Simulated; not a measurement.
# LaF4: what a guessed cell relaxes into, part 2 of 2

Aim: relax a trial structure of LaF4 and see where it ends.

DFT PBE, scalar-relativistic, plane waves, PAW. Earlier steps stand in the parts before.

### Step 4. Relaxation on the finer mesh

The end of the coarse run is made exact in the group found at a tolerance of 0.06 Å and reduced to its primitive cell.

input.yaml reads:

```yaml
crystal:
  lattice:
    - [-2.8045434728, 2.8045434728, 2.8045434728]
    - [2.8045434728, -2.8045434728, 2.8045434728]
    - [2.8045434728, 2.8045434728, -2.8045434728]
  atoms:
    - { symbol: La, position: [0.0, 0.0, 0.0] }
    - { symbol: F, position: [0.5, 0.5, 0.5] }
    - { symbol: F, position: [0.5, 0.0, 0.0] }
    - { symbol: F, position: [0.0, 0.0, 0.5] }
    - { symbol: F, position: [0.0, 0.5, 0.0] }
basis:
  ecutwfc: 420
kpoints:
  mp_grid: { grid: [10, 10, 10] }
hamiltonian:
  xc: pbe
scf:
  occupations: { method: gaussian, width: 0.1 }
output:
  forces: true
  stress: true
  eigenvalues: true
  write_density: true
  write_potential: true
  elf: true
  volumetric_format: npy
relax:
  adjacent_minimum: "off"
  f_tol: 0.01
  max_steps: 80
  cell: { stress_tol: 0.05 }
```

Started as:

```bash
dft run input.yaml --threads 1 --pin off --max-ram 2560MiB --backend cpu --events-out ev --progress --plain --runs-dir out
```

Log:

```text
Warning: RAYON_NUM_THREADS=1 ignored (pool sized by the plan → 1); use --threads N
Engine: dft, aarch64-unknown-linux-gnu
Pseudopotentials: kind: paw
Pseudopotential: La, paw, valence charge 11, recommended cutoff 420 eV (normal), La.paw
Pseudopotential: F, paw, valence charge 7, recommended cutoff 420 eV (normal), F.paw
Functional definition: PBE
  parameter kappa = 0.804
  parameter beta = 0.06672455060314922
  exchange = pbe_x(kappa = kappa, mu = beta*pi^2/3)
  correlation = pbe_c(beta = beta)
Crystal: 5 atoms, lattice volume = 88.236 Å³
Basis set: ecut = 420 eV, 1721 PW (Γ), exchange–correlation on 72×72×72 points (8 copies of the dense FFT grid, shifted against one another)
Bands: 25, of which v1, the nominal top of the filled ones, is band 20 counted from 1 (19 counted from 0)
Symmetry: 48 space group operations
Space group: Im-3m (ITA 229), of the structure as read, at distance tolerance 4.5e-5 Å
k-points: 47 of 1000
Non-local potential: La, projectors of the file, l = 0: 3, l = 1: 2, l = 2: 2, l = 3: 3
Non-local potential: F, projectors of the file, l = 0: 2, l = 1: 2, l = 2: 1
PAW form: soft (Blöchl's): semilocal exchange-correlation on the pseudo side does not see the compensation charge
PAW one-centre angular grid: La, 590 points (default); XC on 64 Gauss nodes
PAW one-centre angular grid: F, 110 points (default); XC on 64 Gauss nodes
Initial density: superposition of atomic densities (neutral atoms: chi_scale 0, normalization atom), corrected by the library's trained network
Initial wavefunctions: pseudopotential atomic-orbital guess
Functional: x = pbe(κ = 0.804, μ = 0.2195149727645171), c = pbe(β = 0.06672455060314922)
SCF iter   1: F=—  HF=-9488.140785 eV  |F-HF|=—  |Δ(HF+E_count)|=         —  Δρ=4.01e-3  dr2=1.29e-2  ethr=1.77e-3  ⟨swp⟩=4.4  Hψ=4210  notcnv=0
preconditioner: auto → LDOS  [metal: Δε(μ)=0.015 eV  Ē_g=12.743 eV  σ=0.100 eV  W_gap=0.08  n_scr=18 (ndim 8)  ℏωp=24.0 eV  f_vac=0.197  D(μ)=8.25/eV (n_scr^D=86)  β→1.0]
SCF iter   2: F=—  HF=-9488.139063 eV  |F-HF|=—  |Δ(HF+E_count)|=   1.72e-3  Δρ=1.81e-3  dr2=3.73e-3  ethr=3.31e-5  ⟨swp⟩=2.1  Hψ=2731  notcnv=0
SCF iter   3: F=—  HF=-9488.137627 eV  |F-HF|=—  |Δ(HF+E_count)|=   1.44e-3  Δρ=4.84e-4  dr2=1.78e-4  ethr=9.58e-6  ⟨swp⟩=2.0  Hψ=2350  notcnv=0
SCF iter   4: F=—  HF=-9488.137604 eV  |F-HF|=—  |Δ(HF+E_count)|=   2.25e-5  Δρ=1.50e-4  dr2=1.36e-5  ethr=4.57e-7  ⟨swp⟩=2.0  Hψ=1977  notcnv=0
SCF iter   5: F=—  HF=-9488.137600 eV  |F-HF|=—  |Δ(HF+E_count)|=   4.14e-6  Δρ=2.92e-5  dr2=4.97e-7  ethr=3.48e-8  ⟨swp⟩=2.0  Hψ=2033  notcnv=0
SCF iter   6: F=-9488.137601 eV  HF=-9488.137601 eV  |F-HF|=3.97e-10  |Δ(HF+E_count)|=   4.58e-7  Δρ=4.66e-6  dr2=1.09e-8  ethr=2.56e-10  ⟨swp⟩=9.4  Hψ=8629  notcnv=0
SCF 1 converged in 6 iterations: F = -9488.137601 eV  dr2 = 1.09e-8
relax step   1: F+E_penalty+E_count = -9488.13760055 eV  Δ(F+E_penalty+E_count) = +0.000e0 eV  max|allowed force component| = 1.404e-29 eV/Å  Δτ_max = 0.0000 Å  P = -0.027 GPa  Ω = 88.236 Å³  (6 SCF iters, dr2 threshold 1.00e-7 eV, accepted)
Initial density: handed on by an earlier stage of this run
Initial wavefunctions: pseudopotential atomic-orbital guess (no wavefunctions were taken with the density)
iter 1 solved again at ethr=1.61e-7 eV; its pass at ethr=3.10e-3 eV (dr2=6.27e-5 eV) is discarded
SCF iter   1: F=—  HF=-9488.137602 eV  |F-HF|=—  |Δ(HF+E_count)|=         —  Δρ=4.10e-6  dr2=8.55e-9  ethr=1.61e-7  ⟨swp⟩=3.0  Hψ=7727  notcnv=0
eigensolver tolerance schedule: the retry pair's looser diagonalisation over-reported the residual by 7335.43 of it (diagonalisation noise at 0.61 of the residual, at the tolerance the schedule requests for it); recorded, not acted on — ethr = c·dr2/N_el stays at c = 1.0e-1
preconditioner: auto → LDOS  [metal: Δε(μ)=0.015 eV  Ē_g=12.932 eV  σ=0.100 eV  W_gap=0.08  n_scr=18 (ndim 8)  ℏωp=24.0 eV  f_vac=0.210  D(μ)=8.27/eV (n_scr^D=86)  β→1.0]
SCF iter   2: F=—  HF=-9488.137601 eV  |F-HF|=—  |Δ(HF+E_count)|=   1.20e-6  Δρ=1.62e-6  dr2=8.14e-10  ethr=2.19e-11  ⟨swp⟩=3.1  Hψ=2887  notcnv=0
SCF iter   3: F=—  HF=-9488.137601 eV  |F-HF|=—  |Δ(HF+E_count)|=  5.82e-10  Δρ=5.89e-7  dr2=2.18e-10  ethr=2.09e-12  ⟨swp⟩=2.2  Hψ=2051  notcnv=0
SCF iter   4: F=-9488.137601 eV  HF=-9488.137601 eV  |F-HF|=4.00e-11  |Δ(HF+E_count)|=  1.46e-11  Δρ=2.68e-7  dr2=4.87e-11  ethr=1.00e-12  ⟨swp⟩=4.6  Hψ=6205  notcnv=0
SCF 2 converged in 4 iterations: F = -9488.137601 eV  dr2 = 4.87e-11
relax step   2: F+E_penalty+E_count = -9488.13760056 eV  Δ(F+E_penalty+E_count) = -5.224e-9 eV  max|allowed force component| = 1.141e-29 eV/Å  Δτ_max = 0.0000 Å  P = -0.027 GPa  Ω = 88.236 Å³  stress off target by 2.67e-2 GPa  SCF on the basis re-selected at this cell (its energy is not comparable with the rows above)  (4 SCF iters)
basis re-selected at this cell: Δ(F+E_penalty+E_count) = -5.224e-9 eV, ΔP = +0.000 GPa vs the last step (what re-selecting the basis moved, of the pressure what is left beyond the Pulay correction that the steps carried, after the strain that the cell walked since its last selection, with what the two solves' SCF thresholds leave and, on support functions, any second-order correction that the steps lacked; it is no measure of the basis error at this ecutwfc). This SCF's stress stands 2.67e-2 GPa from its target on what of the cell is left free (relax.cell.stress_tol is 5.00e-2 GPa) and its largest allowed force component is 1.14e-29 eV/Å (relax.f_tol is 1.00e-2 eV/Å): within both
SCF converged after 4 iterations
Free energy (F): -9488.137601 eV
Harris-Foulkes:  -9488.137601 eV  (|F-HF|=4.00e-11)
Internal energy: -9488.096268 eV  (E = F + TS)
E sigma→0 (E₀):  -9488.116934 eV
Entropy (-TS):   -0.041333 eV (-8.267 meV/atom)
Fermi energy:    0.929981 eV
--- Per-component energies (eV) ---
  E_band       = -269.844552
  E_kinetic    = 1009.673870
  E_local      = -3019.568476  (includes V_loc(G=0)·N_el)
  E_nonlocal   = 390.309380
  E_hartree    = 1114.547090
  E_xc         = -456.079551
  E_vxc        = -553.051930  (∫ρ·V_xc dr)
  E_paw        = -6217.066564  (= ΣΔE_a)
  E_vpaw       = -326.309892  (= ΣTr[D̂ρ^β])
  E_aug_tail   = 0.008105  (compensation charges beyond the density's cutoff)
  E_ewald      = -2309.920122
  E_smearing   = -0.041333  (= −TS)
  E_closure    = 0.000000  (closes the sum)
  Σ components = -9488.137601   (vs F -9488.137601, Δ=0.00e0)
--- Forces (eV/Å), atoms counted from 1 ---
  atom   1  La    -0.00000000     0.00000000     0.00000000
  atom   2  F      0.00000000    -0.00000000    -0.00000000
  atom   3  F      0.00000000    -0.00000000    -0.00000000
  atom   4  F      0.00000000     0.00000000     0.00000000
  atom   5  F      0.00000000    -0.00000000    -0.00000000
  max |Σ_I F_I| component: 4.82e-29 eV/Å
--- Stress (GPa, compression-positive) ---
       -0.026742       0.000000       0.000000
        0.000000      -0.026742      -0.000000
        0.000000       0.000000      -0.026742
  P = ⅓ Tr σ = -0.0267 GPa (-0.267 kbar)
--- Band table (eV; the first three rows and the last of 47) ---
  k-point 0: bands = ["-27.2405", "-18.6865", "-18.5707", "-18.5707", "-18.5707", "-11.1596", "-11.1596", "-11.1596", "-0.5906", "-0.5906", "-0.5906", "-0.1049", "0.2827", "0.2827", "0.2827", "0.6397", "0.6397", "0.6397", "1.1131", "1.1131", "7.8086", "7.8086", "7.8086", "7.8437", "7.8437"]
  k-point 1: bands = ["-27.2360", "-18.7054", "-18.5891", "-18.5811", "-18.5715", "-11.1580", "-11.1114", "-11.0665", "-0.5962", "-0.5800", "-0.5491", "-0.1651", "0.1827", "0.2492", "0.2679", "0.5406", "0.6172", "0.6188", "1.0714", "1.0951", "7.7795", "7.7961", "7.7989", "7.8207", "7.8295"]
  k-point 2: bands = ["-27.2241", "-18.7771", "-18.6126", "-18.6081", "-18.5735", "-11.1539", "-10.9828", "-10.8189", "-0.6247", "-0.5473", "-0.4294", "-0.3935", "-0.1226", "0.1956", "0.2171", "0.3514", "0.5668", "0.6111", "0.9504", "1.0480", "7.7170", "7.7593", "7.7745", "7.7794", "7.7916"]
  k-point 46: bands = ["-27.1462", "-18.9882", "-18.9882", "-18.9882", "-18.3426", "-10.1139", "-10.1139", "-10.1139", "-1.3922", "-1.3922", "-1.3922", "-1.2506", "-1.2506", "-1.1306", "0.5257", "0.5257", "0.5257", "0.9646", "0.9646", "0.9646", "7.5960", "7.5960", "7.5960", "7.6422", "7.6422"]
--- Relaxed structure (1 steps of the walk, 1 accepted, 1 SCFs on fresh bases) ---
  F+E_penalty+E_count = -9488.13760056 eV   max|allowed force component| = 1.141e-29 eV/Å   (the final SCF, on the basis selected at the relaxed cell)
  cell:  # Å, volume = 88.2361 Å³
    - [-2.8045434728, 2.8045434728, 2.8045434728]
    - [2.8045434728, -2.8045434728, 2.8045434728]
    - [2.8045434728, 2.8045434728, -2.8045434728]
  atoms:
    - { symbol: La, position: [0.0, 0.0, 0.0] }
    - { symbol: F, position: [0.5, 0.5, 0.5] }
    - { symbol: F, position: [0.5, 0.0, 0.0] }
    - { symbol: F, position: [0.0, 0.0, 0.5] }
    - { symbol: F, position: [0.0, 0.5, 0.0] }
```

Run time: 14 s. Hardware: 1 thread of Arm Neoverse V2, shared host; peak memory 0.4 GiB.

Relaxation path:

```
step  energy from step 1 (eV/cell)  largest force component (eV/Å)  pressure (GPa)  volume (Å³)
   1                        0.0000                          0.0000           -0.03        88.24
   2                        0.0000                          0.0000           -0.03        88.24
```

Step 1 is the start. Step 2 repeats the geometry before it on a plane-wave basis chosen anew for that cell, so its energy need not be comparable with the rows above.

Lengths and angles in the start's conventional setting:

|  | before | after | change |
| --- | --- | --- | --- |
| a (Å) | 5.609 | 5.609 | 0.0 % |
| b (Å) | 5.609 | 5.609 | 0.0 % |
| c (Å) | 5.609 | 5.609 | 0.0 % |
| volume (Å³/atom) | 17.65 | 17.65 | 0.0 % |
| shortest distance (Å) | 2.429 | 2.429 | 0.0 % |
| space group (0.01 Å) | Im-3m | Im-3m | same |

The run keeps the 48 symmetry operations of the start, so it could not have lowered the symmetry.

Axes a, b and c in the maps are those of this run's conventional cell (a, b, c = 5.609, 5.609, 5.609 Å).

Density in a lattice plane of the grid's cell (edges 5.61 and 5.61 Å, at 0.250 of the third edge), which holds F.

Values in e/Å³, 12 rows by 12 columns:
```
 0.10  0.11  0.24  0.37  0.20  0.05  0.02  0.05  0.20  0.37  0.24  0.11
 0.08  0.24  1.63  4.60  1.55  0.20  0.05  0.20  1.55  4.61  1.62  0.24
 0.07  0.37  4.61 13.40  4.61  0.37  0.07  0.37  4.61 13.40  4.61  0.37
 0.05  0.20  1.55  4.60  1.63  0.24  0.08  0.24  1.62  4.61  1.55  0.20
 0.02  0.05  0.20  0.37  0.24  0.11  0.10  0.11  0.24  0.37  0.20  0.05
 0.01  0.02  0.05  0.07  0.08  0.09  0.12  0.10  0.08  0.07  0.05  0.02
 0.02  0.05  0.20  0.37  0.24  0.11  0.09  0.11  0.24  0.37  0.20  0.05
 0.05  0.20  1.55  4.62  1.62  0.24  0.08  0.24  1.63  4.61  1.55  0.20
 0.07  0.37  4.62 13.40  4.62  0.37  0.07  0.37  4.60 13.40  4.60  0.37
 0.08  0.24  1.62  4.62  1.55  0.20  0.05  0.20  1.55  4.61  1.63  0.24
 0.09  0.11  0.24  0.37  0.20  0.05  0.02  0.05  0.20  0.37  0.24  0.11
 0.12  0.09  0.08  0.07  0.05  0.02  0.01  0.02  0.05  0.07  0.08  0.10
```
Columns run along the first of these edges and rows up along the second, over one cell in 12 and 12 even steps from the bottom left corner. Atoms in the plane (fractional): F at (0.25, 0.25), F at (0.75, 0.25), F at (0.25, 0.75), F at (0.75, 0.75).

ELF in the same plane.

Ten even steps from '0' (0.00) to '9' (0.81):
```
110012222100000122221001
000257876420002467875200
002699999741014799999620
015899899951015999899851
016997579961016997579961
015999899851015899899951
014799999620002699999741
002467875200000257876420
000122221001110012222100
000000000001210000000000
000122221001110012222100
002467875200000257876420
014799999620002699999741
015999899851015899899951
016997579961016997579961
015899899951015999899851
002699999741014799999620
000257876420002467875200
110012222100000122221001
210000000000000000000001
```
Columns run along the first of these edges and rows up along the second, over one cell in 24 and 20 even steps from the bottom left corner. Atoms in the plane (fractional): F at (0.25, 0.25), F at (0.75, 0.25), F at (0.25, 0.75), F at (0.75, 0.75).

Both are smooth fields of the valence electrons: close to the nuclei they are not physical.

The highest ELF values outside the cores: 0.83 in the shell around F, 0.6 Å from F.

### Step 5. Outcome

What follows sums up all 2 parts. Changes of volume or cell count from the first structure of part 1.

| quantity | value |
| --- | --- |
| symmetry at the end (tolerance 0.05 Å) | space group Im-3m (No. 229) |
| conventional cell | a = 5.609 Å, b = 5.609 Å, c = 5.609 Å, α = 90.00°, β = 90.00°, γ = 90.00° |
| volume | 17.65 Å³/atom |
| energy over the elements (uncorrected; H, N, O, F and Cl as molecules) | -3.13 eV/atom |
| gap on the mesh | none (metal) |

The symmetry goes from space group I-43m (No. 217) to space group Im-3m (No. 229), and the volume per atom shrinks by 11.3 % from the first guess. A negative formation energy is needed for stability but isn't enough; other structures and compounds were not set against it here. No finished test with a distortion of lower symmetry is shown, so the end may be a saddle point. The runs treat La without spin-orbit coupling. The final runs have no spin polarisation, so no magnetic state was tried and one may lie lower. Where forces pass 15 eV/Å atoms stand far too close, the PAW spheres overlap strongly and those numbers are rough.
